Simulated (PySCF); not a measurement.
# C5H5B: core binding energies at several levels of theory, part 3 of 4

PySCF 2.14.0. Atoms count from 0. Earlier steps stand in the parts before.

## (6) X-ray photoelectron lines: HF, X2C

What the job is given:

```
{"job": {"kind": "xps", "xc": "HF"}, "charge": 0, "multiplicity": 1}
B     -2.703607     0.681006     2.515487
C     -1.646788     0.419653     1.487153
C     -0.775872     0.205552     0.641573
C      0.186259    -0.030919    -0.293016
C      1.048924    -0.242200    -1.131168
C      2.067862    -0.495398    -2.126238
H     -2.805410     1.776723     3.014061
H     -3.456569    -0.203293     2.848791
H      2.596396    -1.438863    -1.916405
H      1.614458    -0.582634    -3.126707
H      2.810521     0.317286    -2.158945
```

Level: delta-SCF UKS HF, pcX-2 on the ionised atom, pcseg-1 elsewhere, spin-free X2C.

The program printed:

```text
ground state, core basis on atom 0 (B), 140 functions
  cycle   1  E = -216.75683022  |g| = 4.48e-01
  cycle   2  E = -216.83191756  |g| = 1.94e-01
  cycle   3  E = -216.84178992  |g| = 9.43e-02
  cycle   4  E = -216.84488838  |g| = 2.07e-02
  cycle   5  E = -216.84506039  |g| = 5.92e-03
  cycle   6  E = -216.84509041  |g| = 3.57e-03
  cycle   7  E = -216.84510142  |g| = 2.03e-03
  cycle   8  E = -216.84510723  |g| = 1.08e-03
  cycle   9  E = -216.84511063  |g| = 5.13e-04
  cycle  10  E = -216.84511136  |g| = 1.74e-04
  E(ground) = -216.84511136 Eh
hole in B 1s of atom 0
  cycle   1  E = -209.21910396  |g| = 1.14e+00
  cycle   2  E = -209.22930979  |g| = 8.43e-01
  cycle   3  E = -209.58304014  |g| = 2.79e-01
  cycle   4  E = -209.63301804  |g| = 7.16e-02
  cycle   5  E = -209.63749368  |g| = 3.15e-02
  cycle   6  E = -209.63980937  |g| = 2.43e-02
  cycle   7  E = -209.64188869  |g| = 2.40e-02
  cycle   8  E = -209.64285103  |g| = 2.46e-02
  cycle   9  E = -209.63956325  |g| = 2.19e-02
  cycle  10  E = -209.63384215  |g| = 2.90e-02
[... 6 cycles left out ...]
  cycle  17  E = -209.63484245  |g| = 3.22e-03
  cycle  18  E = -209.63490704  |g| = 2.99e-03
  cycle  19  E = -209.63498345  |g| = 2.95e-03
  cycle  20  E = -209.63511353  |g| = 2.88e-03
  cycle  21  E = -209.63544540  |g| = 2.47e-03
  cycle  22  E = -209.63565058  |g| = 1.61e-03
  cycle  23  E = -209.63568916  |g| = 1.20e-03
  cycle  24  E = -209.63570978  |g| = 1.12e-03
  cycle  25  E = -209.63569927  |g| = 9.58e-04
  cycle  26  E = -209.63571882  |g| = 3.50e-04
  E(ion) = -209.63571882 Eh   <S^2> = 0.9829   hole on atom = 1.000   binding energy = 196.178 eV
ground state, core basis on atom 1 (C), 140 functions
  cycle   1  E = -216.85736388  |g| = 3.01e-02
  cycle   2  E = -216.85747704  |g| = 5.23e-03
  cycle   3  E = -216.85748348  |g| = 3.59e-03
  cycle   4  E = -216.85748692  |g| = 5.00e-04
  cycle   5  E = -216.85748705  |g| = 1.78e-04
  E(ground) = -216.85748705 Eh
hole in C 1s of atom 1
  cycle   1  E = -205.61831739  |g| = 1.49e+00
  cycle   2  E = -205.78217399  |g| = 1.05e+00
  cycle   3  E = -206.18186427  |g| = 2.05e-01
  cycle   4  E = -206.20287407  |g| = 5.05e-02
  cycle   5  E = -206.20521591  |g| = 2.63e-02
  cycle   6  E = -206.20725259  |g| = 2.36e-02
  cycle   7  E = -206.20987647  |g| = 2.23e-02
  cycle   8  E = -206.21273249  |g| = 2.05e-02
  cycle   9  E = -206.21730955  |g| = 1.64e-02
  cycle  10  E = -206.21824597  |g| = 1.47e-02
  cycle  11  E = -206.22009342  |g| = 1.10e-02
  cycle  12  E = -206.22100678  |g| = 9.83e-03
  cycle  13  E = -206.22117773  |g| = 5.24e-03
  cycle  14  E = -206.22139384  |g| = 2.32e-03
  cycle  15  E = -206.22142038  |g| = 1.68e-03
  cycle  16  E = -206.22144088  |g| = 9.81e-04
  cycle  17  E = -206.22144349  |g| = 8.16e-04
  cycle  18  E = -206.22144738  |g| = 2.11e-04
  E(ion) = -206.22144738 Eh   <S^2> = 1.5269   hole on atom = 1.000   binding energy = 289.421 eV
ground state, core basis on atom 2 (C), 140 functions
  cycle   1  E = -216.85889533  |g| = 2.90e-02
  cycle   2  E = -216.85898046  |g| = 1.21e-02
  cycle   3  E = -216.85900730  |g| = 6.92e-03
  cycle   4  E = -216.85901898  |g| = 6.40e-04
  cycle   5  E = -216.85901913  |g| = 3.44e-04
  E(ground) = -216.85901913 Eh
hole in C 1s of atom 2
  cycle   1  E = -205.58179560  |g| = 1.50e+00
  cycle   2  E = -205.76839637  |g| = 1.02e+00
  cycle   3  E = -206.12633571  |g| = 2.39e-01
  cycle   4  E = -206.15074153  |g| = 6.93e-02
  cycle   5  E = -206.15391523  |g| = 2.85e-02
  cycle   6  E = -206.15586641  |g| = 2.70e-02
  cycle   7  E = -206.15822310  |g| = 2.72e-02
  cycle   8  E = -206.15637888  |g| = 2.65e-02
  cycle   9  E = -206.14931206  |g| = 2.30e-02
  cycle  10  E = -206.14708405  |g| = 1.82e-02
[... 30 cycles left out ...]
  cycle  41  E = -206.14588819  |g| = 8.76e-03
  cycle  42  E = -206.14634438  |g| = 8.90e-03
  cycle  43  E = -206.14679988  |g| = 9.01e-03
  cycle  44  E = -206.14766886  |g| = 1.04e-02
  cycle  45  E = -206.14687228  |g| = 9.44e-03
  cycle  46  E = -206.14645938  |g| = 9.25e-03
  cycle  47  E = -206.14555964  |g| = 9.52e-03
  cycle  48  E = -206.14556480  |g| = 9.52e-03
  cycle  49  E = -206.14447196  |g| = 1.09e-02
  cycle  50  E = -206.14479485  |g| = 1.02e-02
hole again with damping 0.5
  cycle   1  E = -205.58179560  |g| = 1.50e+00
  cycle   2  E = -205.76839637  |g| = 1.02e+00
  cycle   3  E = -206.14741900  |g| = 9.48e-02
  cycle   4  E = -206.15118439  |g| = 4.62e-02
  cycle   5  E = -206.15244366  |g| = 3.41e-02
  cycle   6  E = -206.15438101  |g| = 2.79e-02
  cycle   7  E = -206.15635207  |g| = 2.71e-02
  cycle   8  E = -206.15884708  |g| = 2.74e-02
  cycle   9  E = -206.15633971  |g| = 2.65e-02
  cycle  10  E = -206.14965681  |g| = 2.16e-02
[... 60 cycles left out ...]
  cycle  71  E = -206.14534541  |g| = 9.34e-03
  cycle  72  E = -206.14529022  |g| = 9.35e-03
  cycle  73  E = -206.14613516  |g| = 8.93e-03
  cycle  74  E = -206.14725353  |g| = 9.90e-03
  cycle  75  E = -206.14442458  |g| = 1.10e-02
  cycle  76  E = -206.14427979  |g| = 1.14e-02
  cycle  77  E = -206.14396994  |g| = 1.20e-02
  cycle  78  E = -206.14381680  |g| = 1.23e-02
  cycle  79  E = -206.14393285  |g| = 1.21e-02
  cycle  80  E = -206.14397056  |g| = 1.17e-02
hole again, all orbitals by overlap
  cycle   1  E = -205.58179560  |g| = 1.50e+00
  cycle   2  E = -205.76839637  |g| = 1.02e+00
  cycle   3  E = -206.14741900  |g| = 9.48e-02
  cycle   4  E = -206.15118439  |g| = 4.62e-02
  cycle   5  E = -206.15244366  |g| = 3.41e-02
  cycle   6  E = -206.15438101  |g| = 2.79e-02
  cycle   7  E = -206.15635207  |g| = 2.71e-02
  cycle   8  E = -206.15884708  |g| = 2.74e-02
  cycle   9  E = -206.15633971  |g| = 2.65e-02
  cycle  10  E = -206.14965681  |g| = 2.16e-02
[... 60 cycles left out ...]
  cycle  71  E = -206.14534541  |g| = 9.34e-03
  cycle  72  E = -206.14529022  |g| = 9.35e-03
  cycle  73  E = -206.14613516  |g| = 8.93e-03
  cycle  74  E = -206.14725353  |g| = 9.90e-03
  cycle  75  E = -206.14442458  |g| = 1.10e-02
  cycle  76  E = -206.14427979  |g| = 1.14e-02
  cycle  77  E = -206.14396994  |g| = 1.20e-02
  cycle  78  E = -206.14381680  |g| = 1.23e-02
  cycle  79  E = -206.14393285  |g| = 1.21e-02
  cycle  80  E = -206.14397056  |g| = 1.17e-02
  E(ion) = -206.14397056 Eh   <S^2> = 1.1758   hole on atom = 1.000   binding energy = 291.571 eV
ground state, core basis on atom 3 (C), 140 functions
  cycle   1  E = -216.85991071  |g| = 3.21e-02
  cycle   2  E = -216.86004332  |g| = 5.84e-03
  cycle   3  E = -216.86005346  |g| = 2.90e-03
  cycle   4  E = -216.86005566  |g| = 5.88e-04
  cycle   5  E = -216.86005583  |g| = 3.15e-04
  E(ground) = -216.86005583 Eh
hole in C 1s of atom 3
  cycle   1  E = -205.59795533  |g| = 1.50e+00
  cycle   2  E = -205.81536570  |g| = 9.78e-01
  cycle   3  E = -206.14020712  |g| = 2.34e-01
  cycle   4  E = -206.16335435  |g| = 7.02e-02
  cycle   5  E = -206.16639266  |g| = 2.66e-02
  cycle   6  E = -206.16797019  |g| = 2.41e-02
  cycle   7  E = -206.17015396  |g| = 2.28e-02
  cycle   8  E = -206.17331492  |g| = 2.21e-02
  cycle   9  E = -206.17586671  |g| = 2.11e-02
  cycle  10  E = -206.17924307  |g| = 2.00e-02
  cycle  11  E = -206.18396400  |g| = 1.67e-02
  cycle  12  E = -206.18660868  |g| = 1.61e-02
  cycle  13  E = -206.18672033  |g| = 9.98e-03
  cycle  14  E = -206.18653239  |g| = 1.14e-02
  cycle  15  E = -206.18766710  |g| = 3.41e-03
  cycle  16  E = -206.18772750  |g| = 2.12e-03
  cycle  17  E = -206.18774820  |g| = 1.05e-03
  cycle  18  E = -206.18775064  |g| = 7.53e-04
  cycle  19  E = -206.18775434  |g| = 1.56e-04
  E(ion) = -206.18775434 Eh   <S^2> = 1.7338   hole on atom = 1.000   binding energy = 290.408 eV
ground state, core basis on atom 4 (C), 140 functions
  cycle   1  E = -216.85921606  |g| = 2.88e-02
  cycle   2  E = -216.85929043  |g| = 1.30e-02
  cycle   3  E = -216.85932288  |g| = 6.52e-03
  cycle   4  E = -216.85933299  |g| = 6.05e-04
  cycle   5  E = -216.85933309  |g| = 3.21e-04
  E(ground) = -216.85933309 Eh
hole in C 1s of atom 4
  cycle   1  E = -205.58344051  |g| = 1.50e+00
  cycle   2  E = -205.70540865  |g| = 1.11e+00
  cycle   3  E = -206.14982519  |g| = 2.15e-01
  cycle   4  E = -206.17300597  |g| = 5.57e-02
  cycle   5  E = -206.17582616  |g| = 3.02e-02
  cycle   6  E = -206.17808755  |g| = 2.82e-02
  cycle   7  E = -206.18011978  |g| = 2.72e-02
  cycle   8  E = -206.18295325  |g| = 2.66e-02
  cycle   9  E = -206.18838216  |g| = 2.47e-02
  cycle  10  E = -206.19324030  |g| = 2.18e-02
  cycle  11  E = -206.19777801  |g| = 1.94e-02
  cycle  12  E = -206.19703257  |g| = 3.07e-02
  cycle  13  E = -206.20047533  |g| = 7.22e-03
  cycle  14  E = -206.20041464  |g| = 6.12e-03
  cycle  15  E = -206.20060864  |g| = 3.34e-03
  cycle  16  E = -206.20062618  |g| = 2.40e-03
  cycle  17  E = -206.20066060  |g| = 7.34e-04
  cycle  18  E = -206.20066140  |g| = 5.71e-04
  cycle  19  E = -206.20066330  |g| = 6.55e-05
  E(ion) = -206.20066330 Eh   <S^2> = 1.7906   hole on atom = 1.000   binding energy = 290.037 eV
ground state, core basis on atom 5 (C), 140 functions
  cycle   1  E = -216.85252687  |g| = 2.46e-02
  cycle   2  E = -216.85258224  |g| = 5.75e-03
  cycle   3  E = -216.85258869  |g| = 3.81e-03
  cycle   4  E = -216.85259218  |g| = 6.79e-04
  cycle   5  E = -216.85259233  |g| = 2.97e-04
  E(ground) = -216.85259233 Eh
hole in C 1s of atom 5
  cycle   1  E = -205.57673931  |g| = 1.49e+00
  cycle   2  E = -205.93479619  |g| = 7.36e-01
  cycle   3  E = -206.11609504  |g| = 1.39e-01
  cycle   4  E = -206.12355301  |g| = 6.27e-02
  cycle   5  E = -206.12557147  |g| = 1.77e-02
  cycle   6  E = -206.12599000  |g| = 1.17e-02
  cycle   7  E = -206.12624063  |g| = 6.41e-03
  cycle   8  E = -206.12635930  |g| = 3.67e-03
  cycle   9  E = -206.12640077  |g| = 3.26e-03
  cycle  10  E = -206.12642964  |g| = 3.30e-03
  cycle  11  E = -206.12637559  |g| = 3.15e-03
  cycle  12  E = -206.12622467  |g| = 2.73e-03
  cycle  13  E = -206.12615355  |g| = 2.38e-03
  cycle  14  E = -206.12614322  |g| = 1.59e-03
  cycle  15  E = -206.12615215  |g| = 8.01e-04
  cycle  16  E = -206.12615443  |g| = 5.04e-04
  cycle  17  E = -206.12615553  |g| = 2.96e-04
  E(ion) = -206.12615553 Eh   <S^2> = 0.7969   hole on atom = 1.000   binding energy = 291.881 eV
```

It took 52 s on 1 thread of Intel Xeon Platinum 8488C, shared host; peak memory 0.52 GiB.

**What went wrong.** The run did not converge. Numbers from the part that failed are no properties of the molecule.

## (7) X-ray photoelectron lines: SCAN, X2C

The job, as its differences from that of step 6:

```diff
@@ -1,2 +1,2 @@
-{"job": {"kind": "xps", "xc": "HF"}, "charge": 0, "multiplicity": 1}
+{"job": {"kind": "xps", "basis": "pcX-1"}, "charge": 0, "multiplicity": 1}
 B     -2.703607     0.681006     2.515487
```

Level: delta-SCF UKS SCAN, pcX-1 on the ionised atom, pcseg-1 elsewhere, spin-free X2C.

The program printed:

```text
ground state, core basis on atom 0 (B), 119 functions
  cycle   1  E = -218.12312750  |g| = 3.99e-01
  cycle   2  E = -218.06006796  |g| = 5.79e-01
  cycle   3  E = -218.12200701  |g| = 3.78e-01
  cycle   4  E = -218.17086208  |g| = 3.49e-02
  cycle   5  E = -218.17124433  |g| = 1.63e-02
  cycle   6  E = -218.17130628  |g| = 1.00e-02
  cycle   7  E = -218.17132779  |g| = 4.01e-03
  cycle   8  E = -218.17133401  |g| = 1.24e-03
  cycle   9  E = -218.17133388  |g| = 2.96e-04
  E(ground) = -218.18042145 Eh
hole in B 1s of atom 0
  cycle   1  E = -210.55397370  |g| = 1.15e+00
  cycle   2  E = -208.37726240  |g| = 1.98e+00
  cycle   3  E = -210.18530503  |g| = 1.01e+00
  cycle   4  E = -210.86052685  |g| = 4.47e-01
  cycle   5  E = -210.92586746  |g| = 3.16e-01
  cycle   6  E = -210.97664382  |g| = 1.45e-01
  cycle   7  E = -210.98758091  |g| = 7.71e-02
  cycle   8  E = -210.99155488  |g| = 4.11e-02
  cycle   9  E = -210.99300856  |g| = 2.68e-02
  cycle  10  E = -210.99386880  |g| = 1.71e-02
  cycle  11  E = -210.99423806  |g| = 6.87e-03
  cycle  12  E = -210.99427686  |g| = 2.77e-03
  cycle  13  E = -210.99428516  |g| = 1.22e-03
  cycle  14  E = -210.99428798  |g| = 7.83e-04
  cycle  15  E = -210.99428908  |g| = 3.30e-04
  E(ion) = -211.00352151 Eh   <S^2> = 1.1873   hole on atom = 1.000   binding energy = 195.293 eV
ground state, core basis on atom 1 (C), 119 functions
  cycle   1  E = -218.17547286  |g| = 3.54e-02
  cycle   2  E = -218.17375607  |g| = 8.38e-02
  cycle   3  E = -218.17559570  |g| = 2.04e-02
  cycle   4  E = -218.17574039  |g| = 6.09e-03
  cycle   5  E = -218.17574634  |g| = 4.62e-03
  cycle   6  E = -218.17575199  |g| = 6.95e-04
  cycle   7  E = -218.17575245  |g| = 1.29e-04
  E(ground) = -218.18405477 Eh
hole in C 1s of atom 1
  cycle   1  E = -206.92777682  |g| = 1.51e+00
  cycle   2  E = -204.56298725  |g| = 2.38e+00
  cycle   3  E = -206.83691754  |g| = 1.05e+00
  cycle   4  E = -207.37731459  |g| = 4.66e-01
  cycle   5  E = -207.43497925  |g| = 3.99e-01
  cycle   6  E = -207.51516896  |g| = 9.94e-02
  cycle   7  E = -207.51988032  |g| = 5.51e-02
  cycle   8  E = -207.52155995  |g| = 1.37e-02
  cycle   9  E = -207.52179285  |g| = 8.35e-03
  cycle  10  E = -207.52200387  |g| = 5.98e-03
  cycle  11  E = -207.52215833  |g| = 4.33e-03
  cycle  12  E = -207.52224554  |g| = 2.55e-03
  cycle  13  E = -207.52226393  |g| = 9.20e-04
  cycle  14  E = -207.52226665  |g| = 6.09e-04
  cycle  15  E = -207.52226732  |g| = 2.08e-04
  E(ion) = -207.52936401 Eh   <S^2> = 0.8816   hole on atom = 1.000   binding energy = 289.929 eV
ground state, core basis on atom 2 (C), 119 functions
  cycle   1  E = -218.17473593  |g| = 6.06e-02
  cycle   2  E = -218.16658248  |g| = 1.75e-01
  cycle   3  E = -218.17545950  |g| = 2.16e-02
  cycle   4  E = -218.17561367  |g| = 9.91e-03
  cycle   5  E = -218.17563245  |g| = 5.67e-03
  cycle   6  E = -218.17564094  |g| = 4.97e-04
  E(ground) = -218.18380471 Eh
hole in C 1s of atom 2
  cycle   1  E = -206.89316942  |g| = 1.51e+00
  cycle   2  E = -205.44366344  |g| = 2.13e+00
  cycle   3  E = -207.16093718  |g| = 7.52e-01
  cycle   4  E = -207.27114611  |g| = 5.49e-01
  cycle   5  E = -207.37081954  |g| = 3.90e-01
  cycle   6  E = -207.46745448  |g| = 1.24e-01
  cycle   7  E = -207.47663701  |g| = 2.11e-02
  cycle   8  E = -207.47718699  |g| = 1.07e-02
  cycle   9  E = -207.47751717  |g| = 8.76e-03
  cycle  10  E = -207.47784263  |g| = 7.28e-03
  cycle  11  E = -207.47822274  |g| = 5.47e-03
  cycle  12  E = -207.47834521  |g| = 3.08e-03
  cycle  13  E = -207.47836903  |g| = 1.88e-03
  cycle  14  E = -207.47838454  |g| = 1.10e-03
  cycle  15  E = -207.47838695  |g| = 8.56e-04
  cycle  16  E = -207.47838794  |g| = 7.11e-04
  cycle  17  E = -207.47838870  |g| = 3.97e-04
  E(ion) = -207.48534968 Eh   <S^2> = 0.9335   hole on atom = 1.000   binding energy = 291.120 eV
ground state, core basis on atom 3 (C), 119 functions
  cycle   1  E = -218.17584787  |g| = 4.38e-02
  cycle   2  E = -218.17408152  |g| = 8.88e-02
  cycle   3  E = -218.17597400  |g| = 3.03e-02
  cycle   4  E = -218.17628876  |g| = 5.41e-03
  cycle   5  E = -218.17629705  |g| = 2.03e-03
  cycle   6  E = -218.17629823  |g| = 9.82e-04
  cycle   7  E = -218.17629905  |g| = 1.76e-04
  E(ground) = -218.18441417 Eh
hole in C 1s of atom 3
  cycle   1  E = -206.90193778  |g| = 1.51e+00
  cycle   2  E = -205.04060482  |g| = 2.26e+00
  cycle   3  E = -206.93139453  |g| = 8.59e-01
  cycle   4  E = -207.11998263  |g| = 7.33e-01
  cycle   5  E = -207.42886253  |g| = 2.97e-01
  cycle   6  E = -207.46105375  |g| = 1.86e-01
  cycle   7  E = -207.48133791  |g| = 3.00e-02
  cycle   8  E = -207.48204099  |g| = 1.47e-02
  cycle   9  E = -207.48234511  |g| = 9.00e-03
  cycle  10  E = -207.48268557  |g| = 6.78e-03
  cycle  11  E = -207.48299985  |g| = 4.57e-03
  cycle  12  E = -207.48310660  |g| = 2.70e-03
  cycle  13  E = -207.48313531  |g| = 1.85e-03
  cycle  14  E = -207.48315032  |g| = 9.96e-04
  cycle  15  E = -207.48315334  |g| = 5.27e-04
  cycle  16  E = -207.48315436  |g| = 2.71e-04
  E(ion) = -207.49006635 Eh   <S^2> = 0.8972   hole on atom = 1.000   binding energy = 291.008 eV
ground state, core basis on atom 4 (C), 119 functions
  cycle   1  E = -218.17500289  |g| = 6.22e-02
  cycle   2  E = -218.16751626  |g| = 1.75e-01
  cycle   3  E = -218.17579216  |g| = 1.96e-02
  cycle   4  E = -218.17588849  |g| = 1.11e-02
  cycle   5  E = -218.17591831  |g| = 5.57e-03
  cycle   6  E = -218.17592680  |g| = 8.97e-04
  cycle   7  E = -218.17592727  |g| = 2.26e-04
  E(ground) = -218.18398243 Eh
hole in C 1s of atom 4
  cycle   1  E = -206.89305010  |g| = 1.52e+00
  cycle   2  E = -204.24852352  |g| = 2.48e+00
  cycle   3  E = -206.69674950  |g| = 1.11e+00
  cycle   4  E = -207.29625465  |g| = 5.31e-01
  cycle   5  E = -207.36671921  |g| = 4.75e-01
  cycle   6  E = -207.48285929  |g| = 1.25e-01
  cycle   7  E = -207.48998346  |g| = 7.01e-02
  cycle   8  E = -207.49270282  |g| = 1.90e-02
  cycle   9  E = -207.49310380  |g| = 1.03e-02
  cycle  10  E = -207.49350227  |g| = 7.36e-03
  cycle  11  E = -207.49386426  |g| = 4.71e-03
  cycle  12  E = -207.49397768  |g| = 3.01e-03
  cycle  13  E = -207.49401897  |g| = 1.35e-03
  cycle  14  E = -207.49402736  |g| = 8.08e-04
  cycle  15  E = -207.49402914  |g| = 5.70e-04
  cycle  16  E = -207.49402997  |g| = 2.69e-04
  E(ion) = -207.50072582 Eh   <S^2> = 0.9465   hole on atom = 1.000   binding energy = 290.706 eV
ground state, core basis on atom 5 (C), 119 functions
  cycle   1  E = -218.17377056  |g| = 4.61e-02
  cycle   2  E = -218.17118583  |g| = 1.02e-01
  cycle   3  E = -218.17395439  |g| = 3.25e-02
  cycle   4  E = -218.17427958  |g| = 5.72e-03
  cycle   5  E = -218.17427786  |g| = 6.93e-03
  cycle   6  E = -218.17428938  |g| = 4.04e-04
  E(ground) = -218.18150653 Eh
hole in C 1s of atom 5
  cycle   1  E = -206.88534454  |g| = 1.50e+00
  cycle   2  E = -203.82924724  |g| = 2.59e+00
  cycle   3  E = -206.03841825  |g| = 1.30e+00
  cycle   4  E = -207.10282727  |g| = 7.20e-01
  cycle   5  E = -207.35666737  |g| = 4.08e-01
  cycle   6  E = -207.38709009  |g| = 3.25e-01
  cycle   7  E = -207.44188562  |g| = 5.76e-02
  cycle   8  E = -207.44406039  |g| = 1.48e-02
  cycle   9  E = -207.44419728  |g| = 5.88e-03
  cycle  10  E = -207.44422458  |g| = 3.58e-03
  cycle  11  E = -207.44424199  |g| = 1.83e-03
  cycle  12  E = -207.44425682  |g| = 1.52e-03
  cycle  13  E = -207.44427126  |g| = 1.21e-03
  cycle  14  E = -207.44428780  |g| = 9.21e-04
  cycle  15  E = -207.44430245  |g| = 5.07e-04
  cycle  16  E = -207.44430403  |g| = 3.29e-04
  E(ion) = -207.45112757 Eh   <S^2> = 0.7790   hole on atom = 1.000   binding energy = 291.988 eV
```

Wall time 26 s (1 thread of Intel Xeon Platinum 8488C, shared host); peak memory 0.52 GiB.

The holes in one table. −ε is the ground-state orbital energy:

| hole | stands for | environment | ΔSCF (eV) | −ε (eV) | ⟨S²⟩ |
| --- | --- | --- | --- | --- | --- |
| B1s on B0 | B0 | boron bonded to C, 2 H | 195.29 (doubtful) | 180.3 | 1.187 |
| C1s on C1 | C1 | alkyne carbon | 289.93 (doubtful) | 273.7 | 0.882 |
| C1s on C2 | C2 | alkyne carbon | 291.12 (doubtful) | 274.6 | 0.934 |
| C1s on C3 | C3 | alkyne carbon | 291.01 (doubtful) | 274.4 | 0.897 |
| C1s on C4 | C4 | alkyne carbon | 290.71 (doubtful) | 274.6 | 0.947 |
| C1s on C5 | C5 | propargylic methyl carbon | 291.99 | 274.8 | 0.779 |

Doubtful: the ion did not converge, its hole moved, or its ⟨S²⟩ is well above 0.75.

(Continued in part 4 of 4.)
